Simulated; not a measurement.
# KF: one candidate structure, part 2 of 2

Aim: relax KF from this start, random cell without symmetry, and see where it ends.

DFT PBE, scalar-relativistic, plane waves, PAW. The steps go on from the part before.

### 3 A loose first relaxation

input.yaml reads:

```yaml
crystal:
  lattice:
    - [0.0, 2.7078058604, 2.7078058604]
    - [2.7078058604, 0.0, 2.7078058604]
    - [2.7078058604, 2.7078058604, 0.0]
  atoms:
    - { symbol: K, position: [0.5, 0.5, 0.5] }
    - { symbol: F, position: [0.0, 0.0, 0.0] }
basis:
  ecutwfc: 420
kpoints:
  mp_grid: { grid: [6, 6, 6] }
hamiltonian:
  xc: pbe
scf:
  occupations: { method: gaussian, width: 0.1 }
  lower_state_search: "off"
output:
  forces: true
  stress: true
  eigenvalues: true
relax:
  adjacent_minimum: "off"
  f_tol: 0.04
  max_steps: 70
  cell: { stress_tol: 0.4 }
```

Launch:

```console
> dft run input.yaml --threads 1 --pin off --max-ram 2560MiB --backend cpu --events-out ev --progress --plain --runs-dir out
```

What it wrote:

```text
Warning: RAYON_NUM_THREADS=1 ignored (pool sized by the plan → 1); use --threads N
Engine: dft, x86_64-unknown-linux-gnu
Pseudopotentials: kind: paw
Pseudopotential: K, paw, valence charge 9, recommended cutoff 420 eV (normal), K.paw
Pseudopotential: F, paw, valence charge 7, recommended cutoff 420 eV (normal), F.paw
Functional definition: PBE
  parameter kappa = 0.804
  parameter beta = 0.06672455060314922
  exchange = pbe_x(kappa = kappa, mu = beta*pi^2/3)
  correlation = pbe_c(beta = beta)
Crystal: 2 atoms, lattice volume = 39.708 Å³
Basis set: ecut = 420 eV, 749 PW (Γ), exchange–correlation on 54×54×54 points (8 copies of the dense FFT grid, shifted against one another)
Bands: 12, of which v1, the nominal top of the filled ones, is band 8 counted from 1 (7 counted from 0)
Symmetry: 48 space group operations
Space group: Fm-3m (ITA 225), of the structure as read, at distance tolerance 3.4e-5 Å
k-points: 16 of 216
Non-local potential: K, projectors of the file, l = 0: 3, l = 1: 2, l = 2: 2
Non-local potential: F, projectors of the file, l = 0: 2, l = 1: 2, l = 2: 1
PAW form: soft (Blöchl's): semilocal exchange-correlation on the pseudo side does not see the compensation charge
PAW one-centre angular grid: K, 110 points (default); XC on 64 Gauss nodes
PAW one-centre angular grid: F, 110 points (default); XC on 64 Gauss nodes
Initial density: superposition of atomic densities (neutral atoms: chi_scale 0, normalization atom), corrected by the library's trained network
Initial wavefunctions: pseudopotential atomic-orbital guess
Functional: x = pbe(κ = 0.804, μ = 0.2195149727645171), c = pbe(β = 0.06672455060314922)
SCF iter   1: F=—  HF=-2348.803120 eV  |F-HF|=—  |Δ(HF+E_count)|=         —  Δρ=6.24e-4  dr2=7.37e-5  ethr=1.77e-3  ⟨swp⟩=5.4  Hψ=1168  notcnv=0
preconditioner: auto → none  [insulator: Δε(μ)=5.974 eV  Ē_g=17.458 eV  σ=0.100 eV  W_gap=1.00  n_scr=14 (ndim 8)  ℏωp=22.0 eV  f_vac=0.136  D(μ)=0.00/eV (n_scr^D=0)  ε∞_Penn≈2.6]
SCF iter   2: F=—  HF=-2348.803081 eV  |F-HF|=—  |Δ(HF+E_count)|=   3.88e-5  Δρ=9.34e-4  dr2=2.65e-4  ethr=4.60e-7  ⟨swp⟩=2.3  Hψ=458  notcnv=0
SCF iter   3: F=—  HF=-2348.803037 eV  |F-HF|=—  |Δ(HF+E_count)|=   4.38e-5  Δρ=3.66e-4  dr2=4.61e-5  ethr=4.60e-7  ⟨swp⟩=2.0  Hψ=304  notcnv=0
SCF iter   4: F=—  HF=-2348.803062 eV  |F-HF|=—  |Δ(HF+E_count)|=   2.47e-5  Δρ=2.13e-4  dr2=1.25e-5  ethr=2.88e-7  ⟨swp⟩=2.0  Hψ=304  notcnv=0
SCF iter   5: F=—  HF=-2348.803062 eV  |F-HF|=—  |Δ(HF+E_count)|=   1.75e-8  Δρ=1.29e-4  dr2=4.89e-6  ethr=7.80e-8  ⟨swp⟩=1.0  Hψ=192  notcnv=0
SCF iter   6: F=—  HF=-2348.803061 eV  |F-HF|=—  |Δ(HF+E_count)|=   8.54e-7  Δρ=5.53e-5  dr2=9.42e-7  ethr=3.06e-8  ⟨swp⟩=1.9  Hψ=224  notcnv=0
SCF iter   7: F=-2348.803061 eV  HF=-2348.803061 eV  |F-HF|=7.47e-8  |Δ(HF+E_count)|=   2.17e-7  Δρ=1.67e-5  dr2=8.76e-8  ethr=6.25e-10  ⟨swp⟩=2.9  Hψ=661  notcnv=0
SCF 1 converged in 7 iterations: F = -2348.803061 eV  dr2 = 8.76e-8
relax step   1: F+E_penalty+E_count = -2348.80306069 eV  Δ(F+E_penalty+E_count) = +0.000e0 eV  max|allowed force component| = 9.072e-29 eV/Å  Δτ_max = 0.0000 Å  P = +0.084 GPa  Ω = 39.708 Å³  (7 SCF iters, dr2 threshold 1.00e-7 eV, accepted)
Initial density: handed on by an earlier stage of this run
Initial wavefunctions: pseudopotential atomic-orbital guess (no wavefunctions were taken with the density)
iter 1 solved again at ethr=1.28e-6 eV; its pass at ethr=3.10e-3 eV (dr2=2.05e-4 eV) is discarded
SCF iter   1: F=—  HF=-2348.803064 eV  |F-HF|=—  |Δ(HF+E_count)|=         —  Δρ=2.13e-5  dr2=1.41e-7  ethr=1.28e-6  ⟨swp⟩=2.2  Hψ=1616  notcnv=0
eigensolver tolerance schedule: the retry pair's looser diagonalisation over-reported the residual by 1447.50 of it (diagonalisation noise at 1.48 of the residual, at the tolerance the schedule requests for it); recorded, not acted on — ethr = c·dr2/N_el stays at c = 1.0e-1
preconditioner: auto → none  [insulator: Δε(μ)=5.975 eV  Ē_g=17.459 eV  σ=0.100 eV  W_gap=1.00  n_scr=14 (ndim 8)  ℏωp=22.0 eV  f_vac=0.136  D(μ)=0.00/eV (n_scr^D=0)  ε∞_Penn≈2.6]
SCF iter   2: F=—  HF=-2348.803061 eV  |F-HF|=—  |Δ(HF+E_count)|=   3.72e-6  Δρ=1.98e-5  dr2=9.64e-8  ethr=8.83e-10  ⟨swp⟩=2.0  Hψ=320  notcnv=0
SCF iter   3: F=—  HF=-2348.803061 eV  |F-HF|=—  |Δ(HF+E_count)|=   2.68e-8  Δρ=2.77e-6  dr2=1.53e-9  ethr=6.03e-10  ⟨swp⟩=2.0  Hψ=240  notcnv=0
SCF iter   4: F=-2348.803061 eV  HF=-2348.803061 eV  |F-HF|=7.69e-10  |Δ(HF+E_count)|=  8.73e-11  Δρ=1.66e-6  dr2=9.06e-10  ethr=8.00e-12  ⟨swp⟩=4.5  Hψ=666  notcnv=0
SCF 2 converged in 4 iterations: F = -2348.803061 eV  dr2 = 9.06e-10
relax step   2: F+E_penalty+E_count = -2348.80306074 eV  Δ(F+E_penalty+E_count) = -5.082e-8 eV  max|allowed force component| = 5.959e-29 eV/Å  Δτ_max = 0.0000 Å  P = +0.085 GPa  Ω = 39.708 Å³  stress off target by 8.52e-2 GPa  SCF on the basis re-selected at this cell (its energy is not comparable with the rows above)  (4 SCF iters)
basis re-selected at this cell: Δ(F+E_penalty+E_count) = -5.082e-8 eV, ΔP = +0.001 GPa vs the last step (what re-selecting the basis moved, of the pressure what is left beyond the Pulay correction that the steps carried, after the strain that the cell walked since its last selection, with what the two solves' SCF thresholds leave and, on support functions, any second-order correction that the steps lacked; it is no measure of the basis error at this ecutwfc). This SCF's stress stands 8.52e-2 GPa from its target on what of the cell is left free (relax.cell.stress_tol is 4.00e-1 GPa) and its largest allowed force component is 5.96e-29 eV/Å (relax.f_tol is 4.00e-2 eV/Å): within both
SCF converged after 4 iterations
Free energy (F): -2348.803061 eV
Harris-Foulkes:  -2348.803061 eV  (|F-HF|=7.69e-10)
Internal energy: -2348.803061 eV  (E = F + TS)
E sigma→0 (E₀):  -2348.803061 eV
Fermi energy:    4.179542 eV
--- Per-component energies (eV) ---
  E_band       = -130.336414
  E_kinetic    = 461.794602
  E_local      = -1131.696009  (includes V_loc(G=0)·N_el)
  E_nonlocal   = 85.896797
  E_hartree    = 408.578321
  E_xc         = -216.313033
  E_vxc        = -268.869765  (∫ρ·V_xc dr)
  E_paw        = -982.123932  (= ΣΔE_a)
  E_vpaw       = -94.620390  (= ΣTr[D̂ρ^β])
  E_aug_tail   = 0.002056  (compensation charges beyond the density's cutoff)
  E_ewald      = -974.941863
  E_smearing   = -0.000000  (= −TS)
  E_closure    = 0.000000  (closes the sum)
  Σ components = -2348.803061   (vs F -2348.803061, Δ=0.00e0)
--- Forces (eV/Å), atoms counted from 1 ---
  atom   1  K      0.00000000    -0.00000000     0.00000000
  atom   2  F     -0.00000000     0.00000000     0.00000000
  max |Σ_I F_I| component: 1.16e-28 eV/Å
--- Stress (GPa, compression-positive) ---
        0.085211       0.000000      -0.000000
       -0.000000       0.085211      -0.000000
        0.000000      -0.000000       0.085211
  P = ⅓ Tr σ = 0.0852 GPa (0.852 kbar)
--- Band table (eV; the first three rows and the last of 16) ---
  k-point 0: bands = ["-25.0467", "-17.4416", "-8.3246", "-8.3246", "-8.3246", "1.1911", "1.1911", "1.1911", "7.1662", "11.7517", "11.7517", "11.7517"]
  k-point 1: bands = ["-25.0273", "-17.4586", "-8.3885", "-8.3333", "-8.3333", "0.9717", "1.1093", "1.1093", "7.8835", "11.3744", "12.0902", "12.0902"]
  k-point 2: bands = ["-24.9882", "-17.4930", "-8.5145", "-8.3504", "-8.3504", "0.6048", "0.9517", "0.9517", "9.4208", "11.1075", "12.7553", "12.7553"]
  k-point 15: bands = ["-24.9492", "-17.4661", "-8.7392", "-8.5872", "-8.4326", "0.8924", "0.9849", "1.0645", "10.0574", "11.6066", "11.9019", "14.3685"]
--- Relaxed structure (1 steps of the walk, 1 accepted, 1 SCFs on fresh bases) ---
  F+E_penalty+E_count = -2348.80306074 eV   max|allowed force component| = 5.959e-29 eV/Å   (the final SCF, on the basis selected at the relaxed cell)
  cell:  # Å, volume = 39.7084 Å³
    - [0.0, 2.7078058604, 2.7078058604]
    - [2.7078058604, 0.0, 2.7078058604]
    - [2.7078058604, 2.7078058604, 0.0]
  atoms:
    - { symbol: K, position: [0.49999999999999994, 0.49999999999999994, 0.49999999999999994] }
    - { symbol: F, position: [0.0, 0.0, 0.0] }
```

Run time: 0.82 s. Hardware: 1 thread of Intel Xeon 6975P-C (Granite Rapids), shared host; peak memory 0.34 GiB.

Relaxation path:

| step | energy from step 1 (eV/cell) | largest force component (eV/Å) | pressure (GPa) | volume (Å³) |
| --- | --- | --- | --- | --- |
| 1 | 0.0000 | 0.0000 | 0.08 | 39.71 |
| 2 | 0.0000 | 0.0000 | 0.09 | 39.71 |

Step 1 is the start. Step 2 repeats the geometry before it on a plane-wave basis chosen anew for that cell, so its energy need not be comparable with the rows above.

Lengths and angles in the start's conventional setting:

|  | before | after | change |
| --- | --- | --- | --- |
| a (Å) | 5.416 | 5.416 | 0.0 % |
| b (Å) | 5.416 | 5.416 | 0.0 % |
| c (Å) | 5.416 | 5.416 | 0.0 % |
| volume (Å³/atom) | 19.85 | 19.85 | 0.0 % |
| shortest distance (Å) | 2.708 | 2.708 | 0.0 % |
| space group (0.01 Å) | Fm-3m | Fm-3m | same |

Forces and stress were held to the start's 48 operations: a distortion of lower symmetry was not tested.

### 4 Full relaxation

input.yaml reads:

```yaml
crystal:
  lattice:
    - [0.0, 2.7078058604, 2.7078058604]
    - [2.7078058604, 0.0, 2.7078058604]
    - [2.7078058604, 2.7078058604, 0.0]
  atoms:
    - { symbol: K, position: [0.5, 0.5, 0.5] }
    - { symbol: F, position: [0.0, 0.0, 0.0] }
basis:
  ecutwfc: 420
kpoints:
  mp_grid: { grid: [8, 8, 8] }
hamiltonian:
  xc: pbe
scf:
  occupations: { method: gaussian, width: 0.02 }
output:
  forces: true
  stress: true
  eigenvalues: true
relax:
  adjacent_minimum: "off"
  f_tol: 0.01
  max_steps: 80
  cell: { stress_tol: 0.05 }
```

Launch:

```console
> dft run input.yaml --threads 1 --pin off --max-ram 2560MiB --backend cpu --events-out ev --progress --plain --runs-dir out
```

What it wrote:

```text
Warning: RAYON_NUM_THREADS=1 ignored (pool sized by the plan → 1); use --threads N
Engine: dft, x86_64-unknown-linux-gnu
Pseudopotentials: kind: paw
Pseudopotential: K, paw, valence charge 9, recommended cutoff 420 eV (normal), K.paw
Pseudopotential: F, paw, valence charge 7, recommended cutoff 420 eV (normal), F.paw
Functional definition: PBE
  parameter kappa = 0.804
  parameter beta = 0.06672455060314922
  exchange = pbe_x(kappa = kappa, mu = beta*pi^2/3)
  correlation = pbe_c(beta = beta)
Crystal: 2 atoms, lattice volume = 39.708 Å³
Basis set: ecut = 420 eV, 749 PW (Γ), exchange–correlation on 54×54×54 points (8 copies of the dense FFT grid, shifted against one another)
Bands: 12, of which v1, the nominal top of the filled ones, is band 8 counted from 1 (7 counted from 0)
Symmetry: 48 space group operations
Space group: Fm-3m (ITA 225), of the structure as read, at distance tolerance 3.4e-5 Å
k-points: 29 of 512
Non-local potential: K, projectors of the file, l = 0: 3, l = 1: 2, l = 2: 2
Non-local potential: F, projectors of the file, l = 0: 2, l = 1: 2, l = 2: 1
PAW form: soft (Blöchl's): semilocal exchange-correlation on the pseudo side does not see the compensation charge
PAW one-centre angular grid: K, 110 points (default); XC on 64 Gauss nodes
PAW one-centre angular grid: F, 110 points (default); XC on 64 Gauss nodes
Initial density: superposition of atomic densities (neutral atoms: chi_scale 0, normalization atom), corrected by the library's trained network
Initial wavefunctions: pseudopotential atomic-orbital guess
Functional: x = pbe(κ = 0.804, μ = 0.2195149727645171), c = pbe(β = 0.06672455060314922)
SCF iter   1: F=—  HF=-2348.803007 eV  |F-HF|=—  |Δ(HF+E_count)|=         —  Δρ=6.61e-4  dr2=8.65e-5  ethr=1.77e-3  ⟨swp⟩=6.0  Hψ=2270  notcnv=0
preconditioner: auto → none  [insulator: Δε(μ)=5.974 eV  Ē_g=17.460 eV  σ=0.020 eV  W_gap=1.00  n_scr=14 (ndim 8)  ℏωp=22.0 eV  f_vac=0.136  D(μ)=0.00/eV (n_scr^D=0)  ε∞_Penn≈2.6]
SCF iter   2: F=—  HF=-2348.802984 eV  |F-HF|=—  |Δ(HF+E_count)|=   2.24e-5  Δρ=1.01e-3  dr2=3.11e-4  ethr=5.41e-7  ⟨swp⟩=2.2  Hψ=887  notcnv=0
SCF iter   3: F=—  HF=-2348.802930 eV  |F-HF|=—  |Δ(HF+E_count)|=   5.48e-5  Δρ=3.97e-4  dr2=5.46e-5  ethr=5.41e-7  ⟨swp⟩=2.0  Hψ=551  notcnv=0
SCF iter   4: F=—  HF=-2348.802951 eV  |F-HF|=—  |Δ(HF+E_count)|=   2.13e-5  Δρ=2.08e-4  dr2=1.21e-5  ethr=3.41e-7  ⟨swp⟩=2.0  Hψ=608  notcnv=0
SCF iter   5: F=—  HF=-2348.802952 eV  |F-HF|=—  |Δ(HF+E_count)|=   1.48e-6  Δρ=1.62e-4  dr2=7.97e-6  ethr=7.57e-8  ⟨swp⟩=1.0  Hψ=348  notcnv=0
SCF iter   6: F=—  HF=-2348.802951 eV  |F-HF|=—  |Δ(HF+E_count)|=   1.51e-6  Δρ=7.89e-5  dr2=1.95e-6  ethr=4.98e-8  ⟨swp⟩=1.0  Hψ=351  notcnv=0
SCF iter   7: F=-2348.802950 eV  HF=-2348.802950 eV  |F-HF|=6.17e-8  |Δ(HF+E_count)|=   4.74e-7  Δρ=1.48e-5  dr2=7.15e-8  ethr=6.25e-10  ⟨swp⟩=3.0  Hψ=1296  notcnv=0
SCF 1 converged in 7 iterations: F = -2348.802950 eV  dr2 = 7.15e-8
relax step   1: F+E_penalty+E_count = -2348.80295034 eV  Δ(F+E_penalty+E_count) = +0.000e0 eV  max|allowed force component| = 7.389e-29 eV/Å  Δτ_max = 0.0000 Å  P = +0.084 GPa  Ω = 39.708 Å³  (7 SCF iters, dr2 threshold 1.00e-7 eV, accepted)
Crystal: 2 atoms, lattice volume = 39.820 Å³
Initial density: handed on by an earlier stage of this run
Initial wavefunctions: those handed on with the density
iter 1 solved again at ethr=1.39e-7 eV; its pass at ethr=3.10e-3 eV (dr2=2.22e-5 eV) is discarded
SCF iter   1: F=—  HF=-2348.802784 eV  |F-HF|=—  |Δ(HF+E_count)|=         —  Δρ=2.36e-4  dr2=2.73e-5  ethr=1.39e-7  ⟨swp⟩=2.6  Hψ=2410  notcnv=0
preconditioner: auto → none  [insulator: Δε(μ)=5.969 eV  Ē_g=17.454 eV  σ=0.020 eV  W_gap=1.00  n_scr=14 (ndim 8)  ℏωp=22.0 eV  f_vac=0.136  D(μ)=0.00/eV (n_scr^D=0)  ε∞_Penn≈2.6]
SCF iter   2: F=—  HF=-2348.802775 eV  |F-HF|=—  |Δ(HF+E_count)|=   9.02e-6  Δρ=2.36e-4  dr2=1.07e-5  ethr=1.39e-7  ⟨swp⟩=2.0  Hψ=551  notcnv=0
SCF iter   3: F=—  HF=-2348.802772 eV  |F-HF|=—  |Δ(HF+E_count)|=   2.93e-6  Δρ=4.86e-5  dr2=5.01e-7  ethr=6.66e-8  ⟨swp⟩=2.0  Hψ=439  notcnv=0
SCF iter   4: F=-2348.802772 eV  HF=-2348.802772 eV  |F-HF|=1.33e-8  |Δ(HF+E_count)|=   3.33e-8  Δρ=9.02e-6  dr2=1.38e-8  ethr=1.10e-10  ⟨swp⟩=2.9  Hψ=1294  notcnv=0
SCF 2 converged in 4 iterations: F = -2348.802772 eV  dr2 = 1.38e-8
relax step   2: F+E_penalty+E_count = -2348.80277218 eV  Δ(F+E_penalty+E_count) = +1.782e-4 eV  max|allowed force component| = 2.925e-30 eV/Å  Δτ_max = 0.0000 Å  P = -0.008 GPa  Ω = 39.820 Å³  energy of the carried Pulay correction = -2.046e-4 eV  (4 SCF iters, dr2 threshold 1.75e-8 eV, accepted)
Initial wavefunctions: pseudopotential atomic-orbital guess (no wavefunctions were taken with the density)
iter 1 solved again at ethr=1.40e-6 eV; its pass at ethr=3.10e-3 eV (dr2=2.25e-4 eV) is discarded
SCF iter   1: F=—  HF=-2348.802969 eV  |F-HF|=—  |Δ(HF+E_count)|=         —  Δρ=2.10e-5  dr2=3.78e-8  ethr=1.40e-6  ⟨swp⟩=2.3  Hψ=3047  notcnv=0
eigensolver tolerance schedule: the retry pair's looser diagonalisation over-reported the residual by 5951.44 of it (diagonalisation noise at an unbounded share of the residual, at the tolerance the schedule requests for it); recorded, not acted on — ethr = c·dr2/N_el stays at c = 1.0e-1
preconditioner: auto → none  [insulator: Δε(μ)=5.961 eV  Ē_g=17.450 eV  σ=0.020 eV  W_gap=1.00  n_scr=14 (ndim 8)  ℏωp=22.0 eV  f_vac=0.136  D(μ)=0.00/eV (n_scr^D=0)  ε∞_Penn≈2.6]
SCF iter   2: F=—  HF=-2348.802969 eV  |F-HF|=—  |Δ(HF+E_count)|=   1.34e-7  Δρ=1.42e-5  dr2=4.63e-8  ethr=2.36e-10  ⟨swp⟩=2.6  Hψ=624  notcnv=0
SCF iter   3: F=—  HF=-2348.802969 eV  |F-HF|=—  |Δ(HF+E_count)|=   3.12e-7  Δρ=6.92e-6  dr2=3.33e-9  ethr=2.36e-10  ⟨swp⟩=2.0  Hψ=435  notcnv=0
SCF iter   4: F=—  HF=-2348.802970 eV  |F-HF|=—  |Δ(HF+E_count)|=   4.71e-7  Δρ=2.14e-6  dr2=1.43e-9  ethr=2.08e-11  ⟨swp⟩=2.1  Hψ=526  notcnv=0
SCF iter   5: F=—  HF=-2348.802970 eV  |F-HF|=—  |Δ(HF+E_count)|=  2.13e-10  Δρ=8.13e-7  dr2=2.08e-10  ethr=8.97e-12  ⟨swp⟩=2.2  Hψ=467  notcnv=0
SCF iter   6: F=-2348.802970 eV  HF=-2348.802970 eV  |F-HF|=0.00e0  |Δ(HF+E_count)|=  2.77e-11  Δρ=8.16e-8  dr2=1.93e-12  ethr=1.00e-12  ⟨swp⟩=4.0  Hψ=1538  notcnv=0
SCF 3 converged in 6 iterations: F = -2348.802970 eV  dr2 = 1.93e-12
relax step   3: F+E_penalty+E_count = -2348.80296953 eV  Δ(F+E_penalty+E_count) = -1.973e-4 eV  max|allowed force component| = 6.968e-30 eV/Å  Δτ_max = 0.0000 Å  P = +0.003 GPa  Ω = 39.820 Å³  stress off target by 2.91e-3 GPa  SCF on the basis re-selected at this cell (its energy is not comparable with the rows above)  (6 SCF iters)
basis re-selected at this cell: Δ(F+E_penalty+E_count) = -1.973e-4 eV, ΔP = +0.011 GPa vs the last step (what re-selecting the basis moved, of the pressure what is left beyond the Pulay correction that the steps carried, after the strain that the cell walked since its last selection, with what the two solves' SCF thresholds leave and, on support functions, any second-order correction that the steps lacked; it is no measure of the basis error at this ecutwfc). This SCF's stress stands 2.91e-3 GPa from its target on what of the cell is left free (relax.cell.stress_tol is 5.00e-2 GPa) and its largest allowed force component is 6.97e-30 eV/Å (relax.f_tol is 1.00e-2 eV/Å): within both
SCF converged after 6 iterations
Free energy (F): -2348.802970 eV
Harris-Foulkes:  -2348.802970 eV  (|F-HF|=0.00e0)
Internal energy: -2348.802970 eV  (E = F + TS)
E sigma→0 (E₀):  -2348.802970 eV
Fermi energy:    4.153296 eV
--- Per-component energies (eV) ---
  E_band       = -130.690800
  E_kinetic    = 461.763031
  E_local      = -1133.133302  (includes V_loc(G=0)·N_el)
  E_nonlocal   = 85.888896
  E_hartree    = 409.129026
  E_xc         = -216.303519
  E_vxc        = -268.856257  (∫ρ·V_xc dr)
  E_paw        = -982.117893  (= ΣΔE_a)
  E_vpaw       = -94.613261  (= ΣTr[D̂ρ^β])
  E_aug_tail   = 0.002057  (compensation charges beyond the density's cutoff)
  E_ewald      = -974.031266
  E_smearing   = -0.000000  (= −TS)
  E_closure    = 0.000000  (closes the sum)
  Σ components = -2348.802970   (vs F -2348.802970, Δ=0.00e0)
--- Forces (eV/Å), atoms counted from 1 ---
  atom   1  K      0.00000000     0.00000000     0.00000000
  atom   2  F     -0.00000000     0.00000000     0.00000000
  max |Σ_I F_I| component: 1.34e-29 eV/Å
--- Stress (GPa, compression-positive) ---
        0.002906      -0.000000      -0.000000
       -0.000000       0.002906      -0.000000
       -0.000000      -0.000000       0.002906
  P = ⅓ Tr σ = 0.0029 GPa (0.029 kbar)
--- Band table (eV; the first three rows and the last of 29) ---
  k-point 0: bands = ["-25.0733", "-17.4585", "-8.3529", "-8.3529", "-8.3529", "1.1728", "1.1728", "1.1728", "7.1337", "11.7252", "11.7252", "11.7252"]
  k-point 1: bands = ["-25.0621", "-17.4683", "-8.3902", "-8.3580", "-8.3580", "1.0408", "1.1248", "1.1248", "7.5502", "11.4819", "11.9216", "11.9216"]
  k-point 2: bands = ["-25.0350", "-17.4921", "-8.4794", "-8.3702", "-8.3702", "0.7621", "1.0124", "1.0124", "8.5983", "11.1289", "12.4034", "12.4034"]
  k-point 28: bands = ["-24.9766", "-17.4873", "-8.6889", "-8.6889", "-8.4344", "0.7996", "0.9990", "0.9990", "10.7607", "10.7607", "12.1243", "14.2031"]
--- Relaxed structure (2 steps of the walk, 2 accepted, 1 SCFs on fresh bases) ---
  F+E_penalty+E_count = -2348.80296953 eV   max|allowed force component| = 6.968e-30 eV/Å   (the final SCF, on the basis selected at the relaxed cell)
  cell:  # Å, volume = 39.8199 Å³
    - [-5.095372032895589e-35, 2.7103373207104364, 2.7103373207104364]
    - [2.7103373207104364, 3.821529024671693e-35, 2.7103373207104364]
    - [2.7103373207104364, 2.7103373207104364, 4.4584505287836404e-35]
  atoms:
    - { symbol: K, position: [0.5, 0.5, 0.5] }
    - { symbol: F, position: [-1.1854185292926524e-35, 5.334383381816935e-35, 5.927092646463259e-36] }
```

Wall time 1.6 s (1 thread of Intel Xeon 6975P-C (Granite Rapids), shared host); peak memory 0.35 GiB.

The steps of the relaxation:

| step | E - E(step 1) (eV/cell) | largest force component (eV/Å) | pressure (GPa) | volume (Å³) |
| --- | --- | --- | --- | --- |
| 1 | 0.0000 | 0.0000 | 0.08 | 39.71 |
| 2 | 0.0002 | 0.0000 | -0.01 | 39.82 |
| 3 | 0.0000 | 0.0000 | 0.00 | 39.82 |

Step 1 is the start. Step 3 repeats the geometry before it on a plane-wave basis chosen anew for that cell, so its energy need not be comparable with the rows above.

Lengths and angles in the start's conventional setting:

|  | before | after | change |
| --- | --- | --- | --- |
| a (Å) | 5.416 | 5.421 | +0.1 % |
| b (Å) | 5.416 | 5.421 | +0.1 % |
| c (Å) | 5.416 | 5.421 | +0.1 % |
| volume (Å³/atom) | 19.85 | 19.91 | +0.3 % |
| shortest distance (Å) | 2.708 | 2.710 | +0.1 % |
| space group (0.01 Å) | Fm-3m | Fm-3m | same |

Forces and stress were held to the start's 48 operations: a distortion of lower symmetry was not tested.

### 5 Results

This closing draws on all 2 parts. Changes of volume or cell count from the first structure of part 1.

Formation energies count from the elements, computed with the same settings in runs not shown here.

| quantity | value |
| --- | --- |
| cell (conventional) | a = 5.421 Å, b = 5.421 Å, c = 5.421 Å, α = 90.00°, β = 90.00°, γ = 90.00° |
| space group | Fm-3m (No. 225) |
| volume | 19.91 Å³/atom |
| gap on the mesh | 5.96 eV |
| formation energy from the elements | -2.713 eV/atom |

In words: The structure ended in another space group than at the start: P1 to Fm-3m. With -2.71 eV/atom it lies under the elements, which doesn't yet make it stable against other compounds of them.

These are semilocal Kohn-Sham gaps, which aren't the measured quantity. Such gaps usually fall short of the measured ones.
